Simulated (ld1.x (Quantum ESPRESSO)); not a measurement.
# Pseudopotential generation for gallium: RRKJ, PBE, part 2 of 2

Do these settings give a usable potential? It is generated, then checked for transferability, scattering, ghosts and hardness.

ld1.x (Quantum ESPRESSO) 7.5; PBE, scalar-relativistic. The steps go on from the part before.

## (3) Testing the new file in other configurations

Contents of Ga.test.in:

```
 &input
   title='Ga', zed=31., rel=1, dft='PBE', iswitch=2,
   config='[Ar] 3d10 4s2 4p1'
 /
 &test
   file_pseudo='Ga.UPF', nconf=8,
   configts(1)='3d10 4s2 4p1',
   configts(2)='3d10 4s2 4p0',
   configts(3)='3d10 4s1 4p0',
   configts(4)='3d10 4s0 4p0',
   configts(5)='3d9 4s2 4p1',
   configts(6)='3d10 4s1 4p1',
   configts(7)='3d10 4s1 4p2',
   configts(8)='3d10 4s2 4p0.5'
 /
```

Run with:

```console
$ ld1.x < Ga.test.in > Ga.test.out
```

Ga.test.out, the pseudopotential blocks, each with the warnings that came before it:

```text
     ---------------------- Testing the pseudopotential ----------------------

     Ga
     scalar relativistic calculation

     atomic number is 31.00   valence charge is 13.00
     dft =PBE   lsd =0 sic =0 latt =0  beta=0.20 tr2=1.0E-14
     mesh =1205 r(mesh) = 101.09016 xmin = -7.00 dx = 0.01250

     n l     nl             e AE (Ry)        e PS (Ry)    De AE-PS (Ry)
     3 2     3D   1(10.00)       -1.40782       -1.40784        0.00002
     1 0     4S   1( 2.00)       -0.65769       -0.65769        0.00000
     2 1     4P   1( 1.00)       -0.18956       -0.18956       -0.00000

     eps = 7.7E-15  iter = 22

     Etot =   -3887.879138 Ry,   -1943.939569 Ha,  -52897.290452 eV
     Etotps =  -186.526748 Ry,     -93.263374 Ha,   -2537.825690 eV

     Ekin =     216.080032 Ry,     108.040016 Ha,    2939.918611 eV
     Encl =    -484.864529 Ry,    -242.432265 Ha,   -6596.917992 eV
     Ehrt =     142.098831 Ry,      71.049416 Ha,    1933.353088 eV
     Ecxc =     -61.543549 Ry,     -30.771774 Ha,    -837.342635 eV
     (Ecc =     -32.125591 Ry,     -16.062795 Ha,    -437.090932 eV)
     Epseu=       1.702467 Ry,       0.851233 Ha,      23.163239 eV

     ---------------------- End of pseudopotential test ----------------------

     ---------------------- Testing the pseudopotential ----------------------

     Ga
     scalar relativistic calculation

     atomic number is 31.00   valence charge is 13.00
     dft =PBE   lsd =0 sic =0 latt =0  beta=0.20 tr2=1.0E-14
     mesh =1205 r(mesh) = 101.09016 xmin = -7.00 dx = 0.01250

     n l     nl             e AE (Ry)        e PS (Ry)    De AE-PS (Ry)
     3 2     3D   1(10.00)       -2.01549       -2.01141       -0.00407
     1 0     4S   1( 2.00)       -1.20034       -1.20043        0.00009
     2 1     4P   1( 0.00)       -0.66647       -0.66662        0.00015

     eps = 8.5E-15  iter = 14

     Etot =   -3887.461073 Ry,   -1943.730537 Ha,  -52891.602393 eV
     Etotps =  -186.108601 Ry,     -93.054300 Ha,   -2532.136512 eV
     dEtot_ae =       0.418065 Ry
     dEtot_ps =       0.418147 Ry,   Delta E=      -0.000082 Ry

     Ekin =     215.912728 Ry,     107.956364 Ha,    2937.642317 eV
     Encl =    -477.176531 Ry,    -238.588266 Ha,   -6492.317452 eV
     Ehrt =     134.636957 Ry,      67.318478 Ha,    1831.829116 eV
     Ecxc =     -61.197369 Ry,     -30.598684 Ha,    -832.632619 eV
     (Ecc =     -32.125591 Ry,     -16.062795 Ha,    -437.090932 eV)
     Epseu=       1.715615 Ry,       0.857807 Ha,      23.342125 eV

     ---------------------- End of pseudopotential test ----------------------

     ---------------------- Testing the pseudopotential ----------------------

     Ga
     scalar relativistic calculation

     atomic number is 31.00   valence charge is 13.00
     dft =PBE   lsd =0 sic =0 latt =0  beta=0.20 tr2=1.0E-14
     mesh =1205 r(mesh) = 101.09016 xmin = -7.00 dx = 0.01250

     n l     nl             e AE (Ry)        e PS (Ry)    De AE-PS (Ry)
     3 2     3D   1(10.00)       -2.89274       -2.88155       -0.01118  !
     1 0     4S   1( 1.00)       -1.91606       -1.91757        0.00151
     2 1     4P   1( 0.00)       -1.30377       -1.30525        0.00148

     eps = 5.1E-15  iter = 16

     Etot =   -3885.908206 Ry,   -1942.954103 Ha,  -52870.474558 eV
     Etotps =  -184.554957 Ry,     -92.277478 Ha,   -2510.998103 eV
     dEtot_ae =       1.970932 Ry
     dEtot_ps =       1.971791 Ry,   Delta E=      -0.000859 Ry

     Ekin =     216.819351 Ry,     108.409675 Ha,    2949.977547 eV
     Encl =    -466.450418 Ry,    -233.225209 Ha,   -6346.381242 eV
     Ehrt =     124.697799 Ry,      62.348899 Ha,    1696.599981 eV
     Ecxc =     -60.682477 Ry,     -30.341239 Ha,    -825.627162 eV
     (Ecc =     -32.125591 Ry,     -16.062795 Ha,    -437.090932 eV)
     Epseu=       1.060789 Ry,       0.530395 Ha,      14.432773 eV

     ---------------------- End of pseudopotential test ----------------------

     Warning: n=2, l=1 expected 0 nodes, found 1
     ---------------------- Testing the pseudopotential ----------------------

     Ga
     scalar relativistic calculation

     atomic number is 31.00   valence charge is 13.00
     dft =PBE   lsd =0 sic =0 latt =0  beta=0.20 tr2=1.0E-14
     mesh =1205 r(mesh) = 101.09016 xmin = -7.00 dx = 0.01250

     n l     nl             e AE (Ry)        e PS (Ry)    De AE-PS (Ry)
     3 2     3D   1(10.00)       -3.85756       -3.84167       -0.01590  !
     1 0     4S   1( 0.00)       -2.68834       -2.69471        0.00637  !
     2 1     4P   1( 0.00)       -1.99942       -1.99942        0.00000

     eps = 6.1E-15  iter = 13

     Etot =   -3883.609747 Ry,   -1941.804873 Ha,  -52839.202424 eV
     Etotps =  -182.252780 Ry,     -91.126390 Ha,   -2479.675397 eV
     dEtot_ae =       4.269391 Ry
     dEtot_ps =       4.273968 Ry,   Delta E=      -0.004576 Ry

     Ekin =     218.039674 Ry,     109.019837 Ha,    2966.580888 eV
     Encl =    -454.696543 Ry,    -227.348272 Ha,   -6186.461631 eV
     Ehrt =     114.565350 Ry,      57.282675 Ha,    1558.740998 eV
     Ecxc =     -60.161261 Ry,     -30.080630 Ha,    -818.535652 eV
     (Ecc =     -32.125591 Ry,     -16.062795 Ha,    -437.090932 eV)

     ---------------------- End of pseudopotential test ----------------------

     BEWARE! Errors in PS-KS equations
     Warning: n=1, l=0 expected 0 nodes, found 2
     Warning: n=3, l=2 expected 0 nodes, found 1
     ---------------------- Testing the pseudopotential ----------------------

     Ga
     scalar relativistic calculation

     atomic number is 31.00   valence charge is 13.00
     dft =PBE   lsd =0 sic =0 latt =0  beta=0.20 tr2=1.0E-14
     mesh =1205 r(mesh) = 101.09016 xmin = -7.00 dx = 0.01250

     n l     nl             e AE (Ry)        e PS (Ry)    De AE-PS (Ry)
     3 2     3D   1( 9.00)       -2.71320       -5.59718        2.88398  !
     1 0     4S   1( 2.00)       -1.42025       -1.99480        0.57454  !
     2 1     4P   1( 1.00)       -0.81681       -0.60247       -0.21434  !

     eps = 3.9E-15  iter = 44

     Etot =   -3885.843536 Ry,   -1942.921768 Ha,  -52869.594673 eV
     Etotps =  -182.143949 Ry,     -91.071975 Ha,   -2478.194679 eV
     dEtot_ae =       2.035602 Ry
     dEtot_ps =       4.382798 Ry,   Delta E=      -2.347196 Ry

     Ekin =     204.648512 Ry,     102.324256 Ha,    2784.384851 eV
     Encl =    -426.104537 Ry,    -213.052268 Ha,   -5797.447566 eV
     Ehrt =      97.568708 Ry,      48.784354 Ha,    1327.489902 eV
     Ecxc =     -58.256633 Ry,     -29.128316 Ha,    -792.621866 eV
     (Ecc =     -32.125591 Ry,     -16.062795 Ha,    -437.090932 eV)

     ---------------------- End of pseudopotential test ----------------------

     ---------------------- Testing the pseudopotential ----------------------

     Ga
     scalar relativistic calculation

     atomic number is 31.00   valence charge is 13.00
     dft =PBE   lsd =0 sic =0 latt =0  beta=0.20 tr2=1.0E-14
     mesh =1205 r(mesh) = 101.09016 xmin = -7.00 dx = 0.01250

     n l     nl             e AE (Ry)        e PS (Ry)    De AE-PS (Ry)
     3 2     3D   1(10.00)       -2.14975       -2.14492       -0.00483
     1 0     4S   1( 1.00)       -1.28054       -1.28071        0.00017
     2 1     4P   1( 1.00)       -0.73071       -0.73081        0.00010

     eps = 3.2E-15  iter = 17

     Etot =   -3886.919219 Ry,   -1943.459609 Ha,  -52884.230082 eV
     Etotps =  -185.566707 Ry,     -92.783353 Ha,   -2524.763664 eV
     dEtot_ae =       0.959920 Ry
     dEtot_ps =       0.960041 Ry,   Delta E=      -0.000122 Ry

     Ekin =     216.844642 Ry,     108.422321 Ha,    2950.321654 eV
     Encl =    -475.675606 Ry,    -237.837803 Ha,   -6471.896324 eV
     Ehrt =     133.109902 Ry,      66.554951 Ha,    1811.052475 eV
     Ecxc =     -61.081276 Ry,     -30.540638 Ha,    -831.053091 eV
     (Ecc =     -32.125591 Ry,     -16.062795 Ha,    -437.090932 eV)
     Epseu=       1.235631 Ry,       0.617816 Ha,      16.811622 eV

     ---------------------- End of pseudopotential test ----------------------

     ---------------------- Testing the pseudopotential ----------------------

     Ga
     scalar relativistic calculation

     atomic number is 31.00   valence charge is 13.00
     dft =PBE   lsd =0 sic =0 latt =0  beta=0.20 tr2=1.0E-14
     mesh =1205 r(mesh) = 101.09016 xmin = -7.00 dx = 0.01250

     n l     nl             e AE (Ry)        e PS (Ry)    De AE-PS (Ry)
     3 2     3D   1(10.00)       -1.54605       -1.54487       -0.00119
     1 0     4S   1( 1.00)       -0.73819       -0.73824        0.00005
     2 1     4P   1( 2.00)       -0.24611       -0.24604       -0.00006

     eps = 4.4E-15  iter = 25

     Etot =   -3887.398627 Ry,   -1943.699314 Ha,  -52890.752772 eV
     Etotps =  -186.046139 Ry,     -93.023070 Ha,   -2531.286677 eV
     dEtot_ae =       0.480511 Ry
     dEtot_ps =       0.480609 Ry,   Delta E=      -0.000098 Ry

     Ekin =     216.950894 Ry,     108.475447 Ha,    2951.767286 eV
     Encl =    -483.325018 Ry,    -241.662509 Ha,   -6575.971874 eV
     Ehrt =     140.486407 Ry,      70.243203 Ha,    1911.414935 eV
     Ecxc =     -61.437280 Ry,     -30.718640 Ha,    -835.896771 eV
     (Ecc =     -32.125591 Ry,     -16.062795 Ha,    -437.090932 eV)
     Epseu=       1.278858 Ry,       0.639429 Ha,      17.399747 eV

     ---------------------- End of pseudopotential test ----------------------

     ---------------------- Testing the pseudopotential ----------------------

     Ga
     scalar relativistic calculation

     atomic number is 31.00   valence charge is 13.00
     dft =PBE   lsd =0 sic =0 latt =0  beta=0.20 tr2=1.0E-14
     mesh =1205 r(mesh) = 101.09016 xmin = -7.00 dx = 0.01250

     n l     nl             e AE (Ry)        e PS (Ry)    De AE-PS (Ry)
     3 2     3D   1(10.00)       -1.68964       -1.68807       -0.00157
     1 0     4S   1( 2.00)       -0.91338       -0.91336       -0.00002
     2 1     4P   1( 0.50)       -0.41320       -0.41321        0.00001

     eps = 3.3E-15  iter = 19

     Etot =   -3887.729917 Ry,   -1943.864958 Ha,  -52895.260192 eV
     Etotps =  -186.377513 Ry,     -93.188757 Ha,   -2535.795252 eV
     dEtot_ae =       0.149221 Ry
     dEtot_ps =       0.149234 Ry,   Delta E=      -0.000013 Ry

     Ekin =     215.994044 Ry,     107.997022 Ha,    2938.748678 eV
     Encl =    -481.275968 Ry,    -240.637984 Ha,   -6548.093123 eV
     Ehrt =     138.566624 Ry,      69.283312 Ha,    1885.294957 eV
     Ecxc =     -61.380887 Ry,     -30.690443 Ha,    -835.129506 eV
     (Ecc =     -32.125591 Ry,     -16.062795 Ha,    -437.090932 eV)
     Epseu=       1.718673 Ry,       0.859337 Ha,      23.383742 eV

     ---------------------- End of pseudopotential test ----------------------
```

1 test gave no usable energy difference (3d9 4s2 4p1).

The tests as a table, with energies relative to 3d10 4s2 4p1. A star marks tests that logged a warning.

| valence configuration | charge | ΔE all-electron (eV) | error AE − PS (meV) |
| --- | --- | --- | --- |
| 3d10 4s2 4p0 | +1 | 5.688 | -1.1 |
| 3d10 4s1 4p0 | +2 | 26.816 | -12 |
| 3d10 4s0 4p0 * | +3 | 58.088 | -62 |
| 3d10 4s1 4p1 | +1 | 13.060 | -1.7 |
| 3d10 4s1 4p2 | 0 | 6.538 | -1.3 |
| 3d10 4s2 4p0.5 | +0.5 | 2.030 | -0.2 |

## (4) Scattering by logarithmic derivatives

Taken from the files of the generation run. The phase is arctan(r·u′/u) with u = r·R, unwrapped, with energies in Ry. A pole is an energy at which the radial function vanishes at the test radius. The pseudo phase is shifted by a multiple of π to meet the all-electron one at the reference energy. Levels narrower than the energy grid can be missing from the poles. The last column is the largest difference on the grid between −1 and +1 Ry.

| channel | radius (bohr) | reference (Ry) | poles AE | poles PS | window around the reference with phases within 0.05 rad (Ry) | largest difference near zero (rad) |
| --- | --- | --- | --- | --- | --- | --- |
| s | 2.19 | -0.66 | 1.70 | 1.50, 4.96 | below 2.3 | 0.011 |
| p | 2.19 | -0.19 | 3.06 | 2.84 | below 4.3 | 0.009 |
| d | 2.19 | -1.41 | -1.31 | -1.31 | below 1.6 | 0.011 |

Phases (rad) along the scan:

```
E (Ry)    s AE    s PS    d AE    d PS
 -3.00   1.213   1.211   1.308   1.309
 -2.52   1.149   1.147   1.278   1.278
 -2.04   1.044   1.041   1.218   1.219
 -1.56   0.839   0.836   0.748   0.749
 -1.08   0.353   0.351  -1.756  -1.756
 -0.60  -0.541  -0.541  -1.866  -1.865
 -0.12  -1.100  -1.103  -1.942  -1.939
  0.36  -1.334  -1.341  -2.035  -2.030
  0.84  -1.453  -1.464  -2.180  -2.170
  1.32  -1.528  -1.545  -2.454  -2.426
  1.80  -1.581  -1.609  -3.016  -2.948
  2.28  -1.624  -1.672  -3.753  -3.677
  2.76  -1.662  -1.758  -4.189  -4.143
  3.24  -1.700  -1.956  -4.402  -4.371
  3.72  -1.740  -3.473  -4.520  -4.497
  4.20  -1.787  -4.509  -4.595  -4.576
  4.68  -1.849  -4.666  -4.649  -4.632
```

## (5) Cutoff and ghost test in a Bessel basis

A separate test, outside the generator: the pseudo-atom's Hamiltonian at the reference potential is diagonalised in spherical Bessel functions j_l(qr) that vanish at 20 bohr, with q² up to the cutoff.

All-electron valence levels (Ry): 4s -0.6577, 4p -0.1896, 3d -1.4078. The lowest levels of each channel (Ry) by cutoff; the last column sums, over occupied levels, occupation times the distance from the level at 400 Ry. A positive value at high cutoff is not a bound level.

```
cutoff (Ry)      s #1     s #2      p #1     p #2     d #1    f #1  Σ f·Δε (mRy)
          8   -0.6348  -0.0307   -0.1881   0.0242   0.0466  0.1018       14591.2
         15   -5.4444  -0.6379   -0.1893   0.0241   0.0462  0.1018       14579.6
         25  -15.3097  -0.6508   -0.1896   0.0240   0.0457  0.1018       14548.7
         40  -24.5669  -0.6575   -4.1525  -0.1896   0.0446  0.1018       14524.2
         55  -28.3529  -0.6577   -8.1484  -0.1896   0.0402  0.1018       14479.8
         90  -31.4522  -0.6577  -12.7644  -0.1896  -0.5267  0.1018        8810.5
        120  -32.0581  -0.6577  -14.1259  -0.1896  -1.0834  0.1018        3243.5
        180  -32.1769  -0.6577  -14.5426  -0.1896  -1.3942  0.1018         135.0
        230  -32.1794  -0.6577  -14.5529  -0.1896  -1.4073  0.1018           4.8
        260  -32.1814  -0.6577  -14.5535  -0.1896  -1.4075  0.1018           3.0
        400  -32.1836  -0.6577  -14.5559  -0.1896  -1.4078  0.1018           0.0
```

The sum stays within 10 mRy from 230 Ry and within 1 mRy only somewhere over 300 Ry. The sum leaves out empty levels, which can need more. Ghost test: ghost states, bound below the all-electron valence or empty levels of the same l: s at -437.9 eV, p at -198.0 eV.

## (6) What came out

This closing draws on all 2 parts.

```
                                                quantity                                                                        value
               cutoffs for 10 and 1 mRy, occupied levels                                                       230 Ry and over 300 Ry
                                            bound ghosts                                             s at -437.88 eV, p at -198.04 eV
                            largest test error (AE − PS)  -62 meV, for 3d10 4s0 4p0 (one of 2 tests with a warning) (1 test unsolved)
largest phase difference near zero energy, channels read                                                                    0.011 rad
```

A bound ghost (s, p) makes it unfit for use: electrons can fall into a state that the atom doesn't have. The worst unpolarised test, 3d10 4s0 4p0, is off by 62 meV on 58.1 eV; by total energies transferability rates as fair where solved. That test lies far up in energy; among those under 40 eV, nearer to bonding, the largest error is 12 meV. Of the tests 1 gave no usable energy difference, which is a warning in itself. The potential is very hard: the looser tolerance needs 230 Ry. The tighter tolerance needs over 300 Ry, and converged work needs a cutoff nearer that. The slowest occupied level is 3d: taken alone it needs 230 Ry to come within 1 mRy, against 40 Ry for 4s. Near zero energy the phases of the channels with partial waves agree within 0.011 rad. These are tests on the free atom; a crystal test is still owed.

Cost: the calculation behind this took 1.8 s of wall time on one thread (processor not recorded).
